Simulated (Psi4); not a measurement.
# SiCNF2 (SMILES N#C[Si](F)F) at UTPSS/aug-cc-pVDZ

Aim: the vertical doublet–quartet gap of SiCNF2 at UTPSS/aug-cc-pVDZ, from 2 runs. 

The calculation is run with Psi4 1.11.

6 further runs of the same task are left out: 6 that didn't finish.

## Step 1: The system as given

SiCNF2: 5 atoms, total charge 0, spin state doublet. As SMILES, `N#C[Si](F)F`. Geometry: relaxed at PBE0-D4/def2-TZVP.

Bond lengths: N1–C2 1.152 Å, C2–Si3 1.842 Å, Si3–F4 1.580 Å, Si3–F5 1.580 Å. Angles: N1–C2–Si3 172.4°, C2–Si3–F4 107.6°, C2–Si3–F5 107.6°, F4–Si3–F5 108.8°.

## Step 2: A single-point energy at UTPSS/aug-cc-pVDZ

File cf2nsi.py:

```python
import psi4

psi4.set_memory(2200000000)
psi4.set_num_threads(1)
psi4.core.set_output_file('cf2nsi.out', False)

geom = psi4.geometry("""
0 2
N      1.426100    -1.103800     1.364300
C      0.743000    -0.566400     0.607500
Si    -0.192800     0.214100    -0.773500
F     -1.655600    -0.382400    -0.757500
F     -0.270900     1.764900    -0.482300
units angstrom
symmetry c1
""")

psi4.set_options({
    'reference': 'uks',
    'puream': True,
    'e_convergence': 1e-09,
    'd_convergence': 1e-08,
    'scf_type': 'pk',
    'dft_radial_points': 99,
    'dft_spherical_points': 590,
    'maxiter': 100,
})

E, wfn = psi4.energy('tpss/aug-cc-pVDZ', return_wfn=True)
psi4.oeprop(wfn, 'WIBERG_LOWDIN_INDICES', 'DIPOLE', 'MAYER_INDICES')
print('E =', round(E, 9))
```

Command:

```console
$ python cf2nsi.py
```

cf2nsi.out:

```text
[...]
  Running in c1 symmetry.
[...]
  Nuclear repulsion =  200.026103011271232
[...]
  Multiplicity = 2
[...]
  Nalpha       = 23
  Nbeta        = 22
[...]
    Number of basis functions: 119
[...]
   @UKS iter   1:  -581.81156923981143   -2.71888e-01   6.99621e-03 ADIIS/DIIS
[...]
   @UKS iter  15:  -582.16706891318313   -5.79803e-12   6.74885e-09 DIIS
[...]
   @S^2 Observed:                7.516775928E-01
[...]
    Orbital Energies [Eh]
    ---------------------
    Alpha Occupied:
       1A    -65.841641     2A    -24.483556     3A    -24.483556
       4A    -14.157441     5A    -10.050404     6A     -5.252690
       7A     -3.629581     8A     -3.628783     9A     -3.627511
      10A     -1.182859    11A     -1.165170    12A     -0.878167
      13A     -0.593888    14A     -0.506626    15A     -0.490458
      16A     -0.456084    17A     -0.429214    18A     -0.425210
      19A     -0.412164    20A     -0.356908    21A     -0.344642
      22A     -0.343059    23A     -0.253856
    Alpha Virtual:
      24A     -0.085593    25A     -0.079756    26A     -0.000097
[...]
  @UKS Final Energy:  -582.16706891318313
   => Energetics <=
    Nuclear Repulsion Energy =            200.0261030112712319
    One-Electron Energy =               -1201.7072377476729343
    Two-Electron Energy =                 473.7467189865983528
    DFT Exchange-Correlation Energy =     -54.2326531633798510
    Empirical Dispersion Energy =           0.0000000000000000
    VV10 Nonlocal Energy =                  0.0000000000000000
    Total Energy =                       -582.1670689131831296
[...]
 Multipole Moments:
 ------------------------------------------------------------------------------------
     Multipole            Electronic (a.u.)      Nuclear  (a.u.)        Total (a.u.)
 ------------------------------------------------------------------------------------
 L = 1.  Multiply by 2.5417464519 to convert [e a0] to [Debye]
 Dipole X            :         -1.7832970            1.5428249           -0.2404721
 Dipole Y            :          1.3546191           -1.0932037            0.2614155
 Dipole Z            :         -1.5969827            0.7669656           -0.8300170
 Magnitude           :                                                    0.9028251
[...]
```

Standard output:

```text
E = -582.167068913
```

Run time: 56 s. Hardware: 1 thread of Intel Xeon 6975P-C (Granite Rapids), shared host; peak memory 0.73 GiB.

## Step 3: The quartet at the same level

File job.json:

```json
{
  "schema_name": "qcschema_input",
  "schema_version": 1,
  "molecule": {
    "schema_name": "qcschema_molecule",
    "schema_version": 2,
    "symbols": ["N", "C", "Si", "F", "F"],
    "geometry": [2.69493843, -2.0858797, 2.57815335, 1.40406651, -1.07034088, 1.14800862, -0.3643392, 0.40459036, -1.46170316, -3.12863057, -0.72263127, -1.43146754, -0.51192681, 3.33517764, -0.91141491],
    "molecular_charge": 0,
    "molecular_multiplicity": 4,
    "fix_symmetry": "c1",
    "fix_com": true,
    "fix_orientation": true
  },
  "driver": "energy",
  "model": {
    "method": "tpss",
    "basis": "aug-cc-pVDZ"
  },
  "keywords": {
    "reference": "uks",
    "puream": true,
    "e_convergence": 1e-09,
    "d_convergence": 1e-08,
    "scf_type": "pk",
    "dft_radial_points": 99,
    "dft_spherical_points": 590,
    "maxiter": 100
  }
}
```

Command:

```console
$ psi4 --qcschema job.json -n 1 --memory 2200MB
```

stdout:

```text
[...]
  Running in c1 symmetry.
[...]
  Nuclear repulsion =  200.026103029571516
[...]
  Multiplicity = 4
[...]
  Nalpha       = 24
  Nbeta        = 21
[...]
    Number of basis functions: 119
[...]
   @UKS iter   1:  -581.10048042295614    4.39201e-01   8.58098e-03 DIIS/ADIIS
[...]
   @UKS iter  16:  -581.95082537552003   -3.63798e-12   5.13991e-09 DIIS
[...]
   @S^2 Observed:                3.756696309E+00
[...]
    Orbital Energies [Eh]
    ---------------------
    Alpha Occupied:
       1A    -65.823594     2A    -24.468864     3A    -24.468861
       4A    -14.189336     5A    -10.092595     6A     -5.233800
       7A     -3.610469     8A     -3.610107     9A     -3.608906
      10A     -1.169055    11A     -1.151405    12A     -0.953686
      13A     -0.592305    14A     -0.503666    15A     -0.478675
      16A     -0.443705    17A     -0.438894    18A     -0.423934
      19A     -0.409547    20A     -0.397459    21A     -0.393634
      22A     -0.378283    23A     -0.246820    24A     -0.140876
    Alpha Virtual:
      25A     -0.093706    26A     -0.004739    27A     -0.004249
[...]
  @UKS Final Energy:  -581.95082537552003
   => Energetics <=
    Nuclear Repulsion Energy =            200.0261030295715159
    One-Electron Energy =               -1201.5238371525936145
    Two-Electron Energy =                 473.8309396122944008
    DFT Exchange-Correlation Energy =     -54.2840308647922640
    Empirical Dispersion Energy =           0.0000000000000000
    VV10 Nonlocal Energy =                  0.0000000000000000
    Total Energy =                       -581.9508253755200258
[...]
 Multipole Moments:
 ------------------------------------------------------------------------------------
     Multipole            Electronic (a.u.)      Nuclear  (a.u.)        Total (a.u.)
 ------------------------------------------------------------------------------------
 L = 1.  Multiply by 2.5417464519 to convert [e a0] to [Debye]
 Dipole X            :         10.5902626          -10.5767971            0.0134654
 Dipole Y            :         -8.1071492            8.1539792            0.0468300
 Dipole Z            :         16.1810991          -16.6146611           -0.4335621
 Magnitude           :                                                    0.4362917
[...]
```

The result, in JSON:

```text
{
 "driver": "energy",
 "model": {
  "method": "tpss",
  "basis": "aug-cc-pVDZ"
 },
 "success": true,
 "return_result": -581.95082537552,
 "properties": {
  "calcinfo_nbasis": 119,
  "calcinfo_nmo": 119,
  "calcinfo_nalpha": 24,
  "calcinfo_nbeta": 21,
  "calcinfo_natom": 5,
  "nuclear_repulsion_energy": 200.02610302957152,
  "return_energy": -581.95082537552,
  "scf_one_electron_energy": -1201.5238371525936,
  "scf_two_electron_energy": 473.8309396122944,
  "scf_xc_energy": -54.284030864792264,
  "scf_dipole_moment": [0.013465449502465532, 0.046830026915746004, -0.43356205446927376],
  "scf_total_energy": -581.95082537552,
  "scf_iterations": 16
 }
}
```

Wall time 57 s (1 thread of Intel Xeon 6975P-C (Granite Rapids), shared host); peak memory 0.73 GiB.

## Step 4: What came out

At UTPSS/aug-cc-pVDZ:

| quantity | value |
| --- | --- |
| doublet: total energy | -582.16707 Eh |
| doublet: dipole moment | 2.29 D |
| doublet: HOMO energy (highest over α and β) | -6.91 eV |
| doublet: LUMO energy (lowest over α and β) | -4.86 eV |
| doublet: ⟨S²⟩ | 0.752 |
| quartet: total energy | -581.95083 Eh |
| quartet: dipole moment | 1.11 D |
| quartet: HOMO energy (highest over α and β) | -3.83 eV |
| quartet: ⟨S²⟩ | 3.757 |
| vertical energy of the quartet above the doublet | 5.884 eV |

At this shape the quartet lies 5.88 eV (136 kcal/mol) above the doublet.
